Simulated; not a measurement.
# CsReAs4: one candidate of a structure search, part 2 of 3

The task: take a trial cell of CsReAs4 to zero force and stress.

DFT PBE, scalar-relativistic, plane waves, PAW. Earlier steps stand in the parts before.

## 4. Spin check on a coarse mesh

Input file input.yaml:

```yaml
crystal:
  lattice:
    - [0.0, 4.0878097854, 4.0878097854]
    - [4.0878097854, 0.0, 4.0878097854]
    - [4.0878097854, 4.0878097854, 0.0]
  atoms:
    - { symbol: Cs, position: [0.5, 0.5, 0.5] }
    - { symbol: Re, position: [0.75, 0.75, 0.75], spin: 1.0 }
    - { symbol: As, position: [0.115847509, 0.6524574729, 0.115847509] }
    - { symbol: As, position: [0.115847509, 0.115847509, 0.115847509] }
    - { symbol: As, position: [0.6524574729, 0.115847509, 0.115847509] }
    - { symbol: As, position: [0.115847509, 0.115847509, 0.6524574729] }
basis:
  ecutwfc: 420
kpoints:
  mp_grid: { grid: [4, 4, 4] }
hamiltonian:
  xc: pbe
scf:
  occupations: { method: gaussian, width: 0.1 }
  lower_state_search: "off"
output:
  forces: true
  stress: true
  eigenvalues: true
  populations: true
magnetization:
  spin_polarized: true
```

On the command line:

```sh
$ dft run input.yaml --threads 1 --pin off --max-ram 2560MiB --backend cpu --events-out ev --progress --plain --runs-dir out
```

What it wrote (excerpt; [...] marks lines left out):

```text
[...]
SCF converged after 15 iterations
Magnetization: 4.5271 μB (44.2635 up, 39.7365 down)
Absolute magnetization: 4.6652 μB (∫|ρ↑−ρ↓|, with the PAW one-centre terms)
Spin contamination: 0.1697 ħ² per cell (⟨S²⟩ above its minimum at these occupations)
[...]
        0.000000      -0.000000       3.166261
  P = ⅓ Tr σ = 3.1663 GPa (31.663 kbar)
--- Band table (eV; the first three rows and the last of 16) ---
[...]
--- Löwdin populations: 6 sites ---
  site symbol       q [e]    m [muB]
     0     Cs      8.2549     0.0561
     1     Re     14.5627     4.2167
     2     As     15.1785     0.0469
     3     As     15.1785     0.0469
     4     As     15.1785     0.0469
     5     As     15.1785     0.0469
  spilling = 0.005576 (of n_electrons = 84.000000)
```

Run time: 14 s. Hardware: 1 thread of Arm Neoverse V2, shared host; peak memory 0.41 GiB.

Site by site:

```tsv
atom	moment in the atom's sphere (μB)	Löwdin electrons
Cs1	0.06	8.25
Re2	3.77	14.56
As3	0.04	15.18
As4	0.04	15.18
As5	0.04	15.18
As6	0.04	15.18
```

The Löwdin counts miss 0.47 of the 84 electrons, which the atomic orbitals do not span, so they are no charges.

The same cell is solved with trial moments on Re. The largest site moment that stays is 3.77 μB and the cell's total 4.53 μB. The workflow keeps spin only above 0.25 μB on a site, so spin is kept from here on.

## 5. Final relaxation

The end of the coarse run is made exact in the group found at a tolerance of 0.06 Å and reduced to its primitive cell.

Changes to input.yaml since step 4:

```diff
@@ -7,3 +7,3 @@
     - { symbol: Cs, position: [0.5, 0.5, 0.5] }
-    - { symbol: Re, position: [0.75, 0.75, 0.75], spin: 1.0 }
+    - { symbol: Re, position: [0.75, 0.75, 0.75], spin: 4.15 }
     - { symbol: As, position: [0.115847509, 0.6524574729, 0.115847509] }
@@ -15,3 +15,3 @@
 kpoints:
-  mp_grid: { grid: [4, 4, 4] }
+  mp_grid: { grid: [8, 8, 8] }
 hamiltonian:
@@ -20,3 +20,2 @@
   occupations: { method: gaussian, width: 0.1 }
-  lower_state_search: "off"
 output:
@@ -28 +27,6 @@
   spin_polarized: true
+relax:
+  adjacent_minimum: "off"
+  f_tol: 0.01
+  max_steps: 80
+  cell: { stress_tol: 0.05 }
```

On the command line:

```sh
$ dft run input.yaml --threads 1 --pin off --max-ram 2560MiB --backend cpu --events-out ev --progress --plain --runs-dir out
```

What it wrote:

```text
Warning: RAYON_NUM_THREADS=1 ignored (pool sized by the plan → 1); use --threads N
Engine: dft, aarch64-unknown-linux-gnu
Pseudopotentials: kind: paw
Pseudopotential: Cs, paw, valence charge 9, recommended cutoff 420 eV (normal), Cs.paw
Pseudopotential: Re, paw, valence charge 15, recommended cutoff 420 eV (normal), Re.paw
Pseudopotential: As, paw, valence charge 15, recommended cutoff 420 eV (normal), As.paw
Functional definition: PBE
  parameter kappa = 0.804
  parameter beta = 0.06672455060314922
  exchange = pbe_x(kappa = kappa, mu = beta*pi^2/3)
  correlation = pbe_c(beta = beta)
Crystal: 6 atoms, lattice volume = 136.616 Å³
Basis set: ecut = 420 eV, 2685 PW (Γ), exchange–correlation on 80×80×80 points (8 copies of the dense FFT grid, shifted against one another)
Bands: 53, of which v1, the nominal top of the filled ones, is band 42 counted from 1 (41 counted from 0)
Symmetry: 24 space group operations
Space group: F-43m (ITA 216), of the structure as read, at distance tolerance 5.2e-5 Å
Magnetic group: BNS 216.74 (UNI 1576), of the structure as read, at distance tolerance 5.2e-5 Å
k-points: 29 of 512 (time reversal used)
Non-local potential: Cs, projectors of the file, l = 0: 3, l = 1: 2, l = 2: 2, l = 3: 2
Non-local potential: Re, projectors of the file, l = 0: 3, l = 1: 2, l = 2: 2, l = 3: 1
Non-local potential: As, projectors of the file, l = 0: 2, l = 1: 2, l = 2: 3, l = 3: 1
PAW form: soft (Blöchl's): semilocal exchange-correlation on the pseudo side does not see the compensation charge
PAW one-centre angular grid: Cs, 194 points (default); XC on 64 Gauss nodes
PAW one-centre angular grid: Re, 590 points (default); XC on 64 Gauss nodes
PAW one-centre angular grid: As, 590 points (default); XC on 64 Gauss nodes
Initial density: superposition of atomic densities (chi_scale 0.1, normalization cell, long waves kept (reshape's long-wave potential 0.00 eV rms))
Starting moments: Σ|m| = 4.15 μB on 1 of 6 sites
Initial wavefunctions: pseudopotential atomic-orbital guess
Functional: x = pbe(κ = 0.804, μ = 0.2195149727645171), c = pbe(β = 0.06672455060314922)
iter 1 solved again at ethr=2.78e-3 eV; its pass at ethr=3.10e-3 eV (dr2=2.33e0 eV) is discarded
SCF iter   1: F=—  HF=-35957.896866 eV  |F-HF|=—  |Δ(HF+E_count)|=         —  Δρ=1.63e-2 (↑1.63e-2 ↓1.33e-2)  dr2=2.39e0  dr2_m=3.17e-2  M=3.902 μB ∫|m|=4.174 μB  β_m=0.30  ethr=2.78e-3  ⟨swp⟩=1.0  Hψ=14559  notcnv=0
Mixer restart at iter 1: flushing history
preconditioner: auto → Kerker (q_TF=auto, 2.516 Å⁻¹)  [metal: Δε(μ)=0.019 eV  Ē_g=8.438 eV  σ=0.100 eV  W_gap=0.11  n_scr=26 (ndim 8)  ℏωp=18.5 eV  f_vac=0.000  D(μ)=3.49/eV (n_scr^D=14)]
spin=Collinear: Kerker preconditioning applied to the charge; magnetization (m = ρ↑ − ρ↓) channel mixes plain (no charge-response kernel on spin).
SCF iter   2: F=—  HF=-35957.574283 eV  |F-HF|=—  |Δ(HF+E_count)|=   3.23e-1  Δρ=1.20e-2 (↑1.20e-2 ↓1.04e-2)  dr2=1.50e0  dr2_m=1.56e-2  M=3.876 μB ∫|m|=4.186 μB  β_m=0.65  ethr=2.78e-3  ⟨swp⟩=2.0  Hψ=3577  notcnv=0
SCF iter   3: F=—  HF=-35957.109911 eV  |F-HF|=—  |Δ(HF+E_count)|=   4.64e-1  Δρ=3.24e-3 (↑3.24e-3 ↓3.00e-3)  dr2=1.53e-1  dr2_m=3.69e-4  M=3.789 μB ∫|m|=4.223 μB  β_m=0.72  ethr=1.78e-3  ⟨swp⟩=3.3  Hψ=4751  notcnv=0  defer=7
SCF iter   4: F=—  HF=-35957.083745 eV  |F-HF|=—  |Δ(HF+E_count)|=         —  Δρ=1.32e-3 (↑1.32e-3 ↓1.24e-3)  dr2=2.17e-2  dr2_m=1.09e-4  M=3.809 μB ∫|m|=4.264 μB  β_m=0.72  ethr=1.82e-4  ⟨swp⟩=3.0  Hψ=6158  notcnv=0  defer=128
Mixer restart at iter 4: flushing history
SCF iter   5: F=—  HF=-35957.079445 eV  |F-HF|=—  |Δ(HF+E_count)|=   4.30e-3  Δρ=8.37e-4 (↑7.85e-4 ↓8.37e-4)  dr2=1.00e-2  dr2_m=5.33e-5  M=3.820 μB ∫|m|=4.280 μB  β_m=0.84  ethr=2.59e-5  ⟨swp⟩=2.0  Hψ=4424  notcnv=0  defer=128
SCF iter   6: F=—  HF=-35957.078513 eV  |F-HF|=—  |Δ(HF+E_count)|=   9.32e-4  Δρ=5.66e-4 (↑4.18e-4 ↓5.66e-4)  dr2=3.87e-3  dr2_m=4.00e-5  M=3.830 μB ∫|m|=4.298 μB  β_m=0.86  ethr=1.19e-5  ⟨swp⟩=2.1  Hψ=4980  notcnv=0  defer=130
SCF iter   7: F=—  HF=-35957.076769 eV  |F-HF|=—  |Δ(HF+E_count)|=   1.74e-3  Δρ=2.38e-4 (↑2.38e-4 ↓1.61e-4)  dr2=4.00e-4  dr2_m=4.80e-6  M=3.832 μB ∫|m|=4.305 μB  β_m=0.86  ethr=4.60e-6  ⟨swp⟩=2.0  Hψ=5283  notcnv=0  defer=130
SCF iter   8: F=—  HF=-35957.076988 eV  |F-HF|=—  |Δ(HF+E_count)|=   2.19e-4  Δρ=2.03e-4 (↑1.05e-4 ↓2.03e-4)  dr2=2.71e-4  dr2_m=5.81e-6  M=3.830 μB ∫|m|=4.303 μB  β_m=0.93  ethr=4.76e-7  ⟨swp⟩=2.0  Hψ=5131  notcnv=0  defer=130
SCF iter   9: F=—  HF=-35957.077085 eV  |F-HF|=—  |Δ(HF+E_count)|=   9.65e-5  Δρ=3.54e-5 (↑1.59e-5 ↓3.54e-5)  dr2=5.67e-6  dr2_m=3.54e-7  M=3.830 μB ∫|m|=4.302 μB  β_m=0.96  ethr=3.23e-7  ⟨swp⟩=2.1  Hψ=5173  notcnv=0  defer=130
SCF iter  10: F=—  HF=-35957.077086 eV  |F-HF|=—  |Δ(HF+E_count)|=   1.44e-6  Δρ=4.29e-6 (↑4.28e-6 ↓4.29e-6)  dr2=1.34e-7  dr2_m=1.36e-9  M=3.830 μB ∫|m|=4.302 μB  β_m=0.98  ethr=6.76e-9  ⟨swp⟩=2.1  Hψ=3689  notcnv=0  defer=130
SCF iter  11: F=—  HF=-35957.077086 eV  |F-HF|=—  |Δ(HF+E_count)|=   1.62e-8  Δρ=3.07e-6 (↑1.82e-6 ↓3.07e-6)  dr2=8.41e-8  dr2_m=6.96e-10  M=3.830 μB ∫|m|=4.302 μB  β_m=0.99  ethr=1.60e-10  ⟨swp⟩=2.0  Hψ=5133  notcnv=0  defer=130
SCF iter  12: F=-35957.077086 eV  HF=-35957.077086 eV  |F-HF|=2.11e-8  |Δ(HF+E_count)|=   1.07e-8  Δρ=1.40e-6 (↑1.06e-6 ↓1.40e-6)  dr2=2.31e-8  dr2_m=6.43e-11  M=3.830 μB ∫|m|=4.302 μB  ethr=1.00e-10  ⟨swp⟩=6.8  Hψ=10081  notcnv=0
SCF 1 converged in 12 iterations: F = -35957.077086 eV  dr2 = 2.31e-8
relax step   1: F+E_penalty+E_count = -35957.07708605 eV  Δ(F+E_penalty+E_count) = +0.000e0 eV  max|allowed force component| = 1.944e-1 eV/Å  Δτ_max = 0.0000 Å  P = +2.859 GPa  Ω = 136.616 Å³  (12 SCF iters, dr2 threshold 1.00e-7 eV, accepted)
[... from here on, the SCF cycles and remarks between the steps are left out ...]
relax step   2: F+E_penalty+E_count = -35957.31716821 eV  Δ(F+E_penalty+E_count) = -2.401e-1 eV  max|allowed force component| = 3.486e-1 eV/Å  Δτ_max = 0.0724 Å  P = -0.174 GPa  Ω = 150.398 Å³  energy of the carried Pulay correction = -2.363e-3 eV  (10 SCF iters, dr2 threshold 6.00e-7 eV, accepted)
relax step   3: F+E_penalty+E_count = -35956.90456681 eV  Δ(F+E_penalty+E_count) = +4.126e-1 eV  max|allowed force component| = 1.687e0 eV/Å  Δτ_max = 0.1958 Å  P = +6.755 GPa  Ω = 162.078 Å³  energy of the carried Pulay correction = -4.197e-3 eV  (11 SCF iters, dr2 threshold 6.00e-7 eV, rejected (line search))
relax step   4: F+E_penalty+E_count = -35957.41668555 eV  Δ(F+E_penalty+E_count) = -9.952e-2 eV  max|allowed force component| = 2.260e-1 eV/Å  Δτ_max = 0.0563 Å  P = -0.500 GPa  Ω = 158.496 Å³  energy of the carried Pulay correction = -3.650e-3 eV  (15 SCF iters, accepted)
relax step   5: F+E_penalty+E_count = -35957.44116438 eV  Δ(F+E_penalty+E_count) = -2.448e-2 eV  max|allowed force component| = 1.254e-1 eV/Å  Δτ_max = 0.0621 Å  P = +0.474 GPa  Ω = 165.464 Å³  energy of the carried Pulay correction = -4.702e-3 eV  (9 SCF iters, dr2 threshold 6.00e-7 eV, accepted)
relax step   6: F+E_penalty+E_count = -35957.44642203 eV  Δ(F+E_penalty+E_count) = -5.258e-3 eV  max|allowed force component| = 1.942e-4 eV/Å  Δτ_max = 0.0129 Å  P = -0.036 GPa  Ω = 164.936 Å³  energy of the carried Pulay correction = -4.624e-3 eV  (8 SCF iters, dr2 threshold 6.00e-7 eV, accepted)
relax step   7: F+E_penalty+E_count = -35957.45496657 eV  Δ(F+E_penalty+E_count) = -8.545e-3 eV  max|allowed force component| = 1.239e-3 eV/Å  Δτ_max = 0.0000 Å  P = +0.035 GPa  Ω = 164.936 Å³  stress off target by 3.49e-2 GPa  SCF on the basis re-selected at this cell (its energy is not comparable with the rows above)  (10 SCF iters)
basis re-selected at this cell: Δ(F+E_penalty+E_count) = -8.545e-3 eV, ΔP = +0.071 GPa vs the last step (what re-selecting the basis moved, of the pressure what is left beyond the Pulay correction that the steps carried, after the strain that the cell walked since its last selection, with what the two solves' SCF thresholds leave and, on support functions, any second-order correction that the steps lacked; it is no measure of the basis error at this ecutwfc). The dense FFT grid was sized anew with the basis: this SCF ran on 45×45×45 points, the steps before it on 40×40×40, so part of this shift can come from that change (see relax.cell in the input reference). This SCF's stress stands 3.49e-2 GPa from its target on what of the cell is left free (relax.cell.stress_tol is 5.00e-2 GPa) and its largest allowed force component is 1.24e-3 eV/Å (relax.f_tol is 1.00e-2 eV/Å): within both
SCF converged after 10 iterations
Magnetization: 4.0000 μB (44.0000 up, 40.0000 down)
Absolute magnetization: 4.7144 μB (∫|ρ↑−ρ↓|, with the PAW one-centre terms)
Spin contamination: 0.3523 ħ² per cell (⟨S²⟩ above its minimum at these occupations)
Per-site moments (μB) at R_I (Å): [(0.014552315655139267, 1.5180998046280822), (3.9288175733635033, 1.471264389842349), (-0.01615674379092239, 1.0490590810887725), (-0.016156743790921406, 1.0490590810887725), (-0.01615674379092183, 1.0490590810887725), (-0.016156743790921812, 1.0490590810887725)]
Free energy (F): -35957.454967 eV
Harris-Foulkes:  -35957.454967 eV  (|F-HF|=7.28e-12)
Internal energy: -35957.447676 eV  (E = F + TS)
E sigma→0 (E₀):  -35957.451321 eV
Entropy (-TS):   -0.007291 eV (-1.215 meV/atom)
Fermi energy:    9.215952 eV
--- Per-component energies (eV) ---
  E_band       = -1317.235190
  E_kinetic    = 1083.337070
  E_local      = -9892.770569  (includes V_loc(G=0)·N_el)
  E_nonlocal   = -2595.310911
  E_hartree    = 5030.492142
  E_xc         = -888.873589
  E_vxc        = -739.266621  (∫ρ·V_xc dr)
  E_paw        = -21066.049955  (= ΣΔE_a)
  E_vpaw       = 765.791646  (= ΣTr[D̂ρ^β])
  E_aug_tail   = -0.000049  (compensation charges beyond the density's cutoff)
  E_ewald      = -7628.271816
  E_smearing   = -0.007291  (= −TS)
  E_closure    = -0.000000  (closes the sum)
  Σ components = -35957.454967   (vs F -35957.454967, Δ=0.00e0)
--- Forces (eV/Å), atoms counted from 1 ---
  atom   1  Cs    -0.00000000     0.00000000    -0.00000000
  atom   2  Re     0.00000000    -0.00000000     0.00000000
  atom   3  As     0.00123889    -0.00123889     0.00123889
  atom   4  As    -0.00123889    -0.00123889    -0.00123889
  atom   5  As    -0.00123889     0.00123889     0.00123889
  atom   6  As     0.00123889     0.00123889    -0.00123889
  max |Σ_I F_I| component: 2.80e-17 eV/Å
--- Stress (GPa, compression-positive) ---
        0.034931       0.000000       0.000000
        0.000000       0.034931       0.000000
        0.000000       0.000000       0.034931
  P = ⅓ Tr σ = 0.0349 GPa (0.349 kbar)
--- Band table (eV; the first three rows and the last of 58) ---
  k-point 0 ↑: bands = ["-71.5631", "-33.6766", "-33.6766", "-33.6766", "-27.0268", "-26.9892", "-26.9892", "-26.9892", "-26.9812", "-26.9812", "-26.9208", "-26.9208", "-26.9208", "-26.9068", "-26.9068", "-26.9068", "-26.9004", "-26.9004", "-26.9004", "-26.8895", "-26.8895", "-26.8702", "-26.8702", "-26.8702", "-12.4212", "-5.2575", "-0.5849", "-0.5849", "-0.5849", "0.6553", "0.6553", "0.6553", "3.3700", "5.1874", "5.1874", "5.1874", "5.7470", "5.7470", "7.0518", "7.6100", "7.6100", "7.6100", "8.4496", "8.4496", "11.9568", "11.9568", "11.9568", "11.9981", "11.9981", "11.9981", "14.0072", "14.0072", "14.0072"]
[... 3 lines left out ...]
--- Relaxed structure (6 steps of the walk, 5 accepted, 1 SCFs on fresh bases) ---
  F+E_penalty+E_count = -35957.45496657 eV   max|allowed force component| = 1.239e-3 eV/Å   (the final SCF, on the basis selected at the relaxed cell)
  cell:  # Å, volume = 164.9362 Å³
    - [-7.50515145618639e-33, 4.352732416180828, 4.352732416180828]
    - [4.352732416180828, -8.291062840635319e-34, 4.352732416180828]
    - [4.352732416180828, 4.352732416180828, 4.574753809970771e-34]
  atoms:
    - { symbol: Cs, position: [0.5, 0.5, 0.5] }
    - { symbol: Re, position: [0.75, 0.75, 0.75] }
    - { symbol: As, position: [0.1032854237748485, 0.6901437286754545, 0.1032854237748485] }
    - { symbol: As, position: [0.10328542377484849, 0.10328542377484849, 0.10328542377484849] }
    - { symbol: As, position: [0.6901437286754545, 0.1032854237748485, 0.1032854237748485] }
    - { symbol: As, position: [0.10328542377484849, 0.10328542377484849, 0.6901437286754545] }
--- Löwdin populations: 6 sites ---
  site symbol       q [e]    m [muB]
     0     Cs      8.3286     0.0153
     1     Re     14.8679     4.3414
     2     As     15.1027    -0.0837
     3     As     15.1027    -0.0837
     4     As     15.1027    -0.0837
     5     As     15.1027    -0.0837
  spilling = 0.004673 (of n_electrons = 84.000000)
```

It took 5.9 min on 1 thread of Arm Neoverse V2, shared host; peak memory 0.68 GiB.

Relaxation path:

```
step  E - E(step 1) (eV/cell)  largest force component (eV/Å)  pressure (GPa)  volume (Å³)
   1                   0.0000                          0.1944            2.86       136.62
   2                  -0.2401                          0.3486           -0.17       150.40
   3                   0.1725                          1.6870            6.76       162.08
   4                  -0.3396                          0.2260           -0.50       158.50
   5                  -0.3641                          0.1254            0.47       165.46
   6                  -0.3693                          0.0002           -0.04       164.94
   7                  -0.3779                          0.0012            0.03       164.94
```

Step 1 is the start. Step 7 repeats the geometry before it on a plane-wave basis chosen anew for that cell, so its energy need not be comparable with the rows above. Step 3 was tried and not accepted.

Lengths and angles in the start's conventional setting:

|  | before | after | change |
| --- | --- | --- | --- |
| a (Å) | 8.176 | 8.705 | +6.5 % |
| b (Å) | 8.176 | 8.705 | +6.5 % |
| c (Å) | 8.176 | 8.705 | +6.5 % |
| volume (Å³/atom) | 22.77 | 27.49 | +20.7 % |
| shortest distance (Å) | 2.679 | 2.543 | -5.1 % |
| space group (0.01 Å) | F-43m | F-43m | same |

Forces and stress were held to the start's 24 operations: a distortion of lower symmetry was not tested.

By site:

```tsv
atom	moment in the atom's sphere (μB)	Löwdin electrons
Cs1	0.01	8.33
Re2	3.93	14.87
As3	-0.02	15.10
As4	-0.02	15.10
As5	-0.02	15.10
As6	-0.02	15.10
```

The Löwdin counts miss 0.39 of the 84 electrons, which the atomic orbitals do not span, so they are no charges.

## 6. The same system, input altered

Input file input.yaml:

```yaml
crystal:
  lattice:
    - [0.0, 2.30336588, 2.30336588]
    - [2.30336588, 0.0, 2.30336588]
    - [2.30336588, 2.30336588, 0.0]
  atoms:
    - { symbol: Cs, position: [0.5, 0.5, 0.5] }
    - { symbol: Re, position: [0.75, 0.75, 0.75], spin: 4.15 }
    - { symbol: As, position: [0.1032854238, 0.6901437287, 0.1032854238] }
    - { symbol: As, position: [0.1032854238, 0.1032854238, 0.1032854238] }
    - { symbol: As, position: [0.6901437287, 0.1032854238, 0.1032854238] }
    - { symbol: As, position: [0.1032854238, 0.1032854238, 0.6901437287] }
basis:
  ecutwfc: 420
kpoints:
  mp_grid: { grid: [8, 8, 8] }
hamiltonian:
  xc: pbe
scf:
  occupations: { method: gaussian, width: 0.1 }
  max_iter: 50
output:
  forces: true
  eigenvalues: true
  stress: true
magnetization:
  spin_polarized: true
```

On the command line:

```sh
$ dft run input.yaml --threads 1 --pin off --max-ram 2560MiB --backend cpu --events-out ev --progress --plain --runs-dir out
```

What it wrote (excerpt; [...] marks lines left out):

```text
Warning: RAYON_NUM_THREADS=1 ignored (pool sized by the plan → 1); use --threads N
[...]
Pseudopotentials: kind: paw
Pseudopotential: Cs, paw, valence charge 9, recommended cutoff 420 eV (normal), Cs.paw
Pseudopotential: Re, paw, valence charge 15, recommended cutoff 420 eV (normal), Re.paw
Pseudopotential: As, paw, valence charge 15, recommended cutoff 420 eV (normal), As.paw
Functional definition: PBE
[...]
Crystal: 6 atoms, lattice volume = 24.441 Å³
Basis set: ecut = 420 eV, 531 PW (Γ), exchange–correlation on 48×48×48 points (8 copies of the dense FFT grid, shifted against one another)
[...]
WARN: the starting moments were not kept: the SCF closed with an absolute magnetisation of 1.1e-6 μB, where they sum to 4.15 μB in size (1 site). That is at most 0.1 of that sum. Measured as dr2_m measures the in/out step, that magnetisation stands 1.6e-13 eV from none, at or under the [...]
Fermi energy:    76.853563 eV
[...]
--- Forces (eV/Å), atoms counted from 1 ---
  atom   1  Cs    -0.00000000     0.00000000    -0.00000000
  atom   2  Re     0.00000000    -0.00000000    -0.00000000
  atom   3  As  -152.51271971   152.51271971  -152.51271971
  atom   4  As   152.51271971   152.51271971   152.51271971
  atom   5  As   152.51271971  -152.51271971  -152.51271971
  atom   6  As  -152.51271971  -152.51271971   152.51271971
[...]
--- Stress (GPa, compression-positive) ---
     5518.506630       0.000000       0.000000
       -0.000000    5518.506630      -0.000000
        0.000000      -0.000000    5518.506630
  P = ⅓ Tr σ = 5518.5066 GPa (55185.066 kbar)
--- Band table (eV; the first three rows and the last of 58) ---
[...]
```

Run time: 20 s. Hardware: 1 thread of Arm Neoverse V2, shared host; peak memory 0.39 GiB.

## 7. Checking the result

The program finished normally, with warnings (seeded moment not kept). It gives a pressure of 5519 GPa and a largest force of 264.2 eV/Å, far from the sound run.

The structure is squeezed far below its natural size. The shortest distance in the input is 1.35 Å, between atoms 3 (As) and 4 (As).

Remedy: restore the intended size.

```tsv
run	ending	energy change	pressure (GPa)	gap (eV)	abs. moment (μB)	force (eV/Å)	cycles	time
step 5	converged	0	0.0	0.00	4.71	0.00	-	5.9 min
altered	converged	+69.63 eV/atom	5518.5	0.00	0.00	264.16	11	20 s
```

Changing the structure moves the energy by +69.63 eV/atom, and the pressure goes from 0.0 to 5518.5 GPa, the absolute moment goes from 4.71 to 0.00 μB and the largest force goes from 0.00 to 264.16 eV/Å.

(Part 2 of 3 ends here.)
